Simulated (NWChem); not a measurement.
pyrazole (C3H4N2); SMILES c1cn[nH]c1

```xyz
9

C      0.0345     1.1985     0.0000
C      1.1238     0.2964     0.0000
N      0.7230    -0.9746     0.0000
N     -0.6244    -0.8906     0.0000
C     -1.0847     0.3882     0.0000
H      0.0604     2.2783     0.0000
H      2.1828     0.5197     0.0000
H     -1.1637    -1.7432     0.0000
H     -2.1415     0.6142     0.0000
```
Atoms are numbered in this order, from 1.

Computed with NWChem. Pople sets run with spherical d functions. Coordinates come from a B3LYP/6-31G* (spherical d) optimisation. GIAO values for the isolated, static molecule; σ is the absolute isotropic shielding, δ = σ(reference) − σ with the isolated reference molecule computed at the same levels (13C: tetramethylsilane, 1H: tetramethylsilane, 15N: ammonia).

| level | δ C1 (ppm) | δ N3 (ppm) | δ N4 (ppm) | δ C5 (ppm) | δ H6 (ppm) | δ H7 (ppm) | δ H9 (ppm) |
|---|---|---|---|---|---|---|---|
| KT2/pcSseg-1 | 100.9 | 325.4 | 215.5 | 120.6 | 6.25 | 7.43 | 7.31 |
| PBE0/pcSseg-1 | 110.2 | 349.3 | 225.9 | 131.8 | 6.42 | 7.69 | 7.49 |
| Hartree-Fock/6-31G* | 100.7 | 323.0 | 189.8 | 131.0 | 6.18 | 7.89 | 7.75 |
| LDA (Slater exchange, VWN5)/pcSseg-1 | 114.0 | 357.0 | 238.1 | 132.1 | 6.43 | 7.53 | 7.35 |
| PBE/pcSseg-1 | ___ | ___ | 226.4 | ___ | ___ | 7.48 | 7.30 |

Question: Fill in the missing entries.

Answer: 
- PBE/pcSseg-1, δ C1 (ppm): 108.5
- PBE/pcSseg-1, δ N3 (ppm): 342.5
- PBE/pcSseg-1, δ C5 (ppm): 126.9
- PBE/pcSseg-1, δ H6 (ppm): 6.32
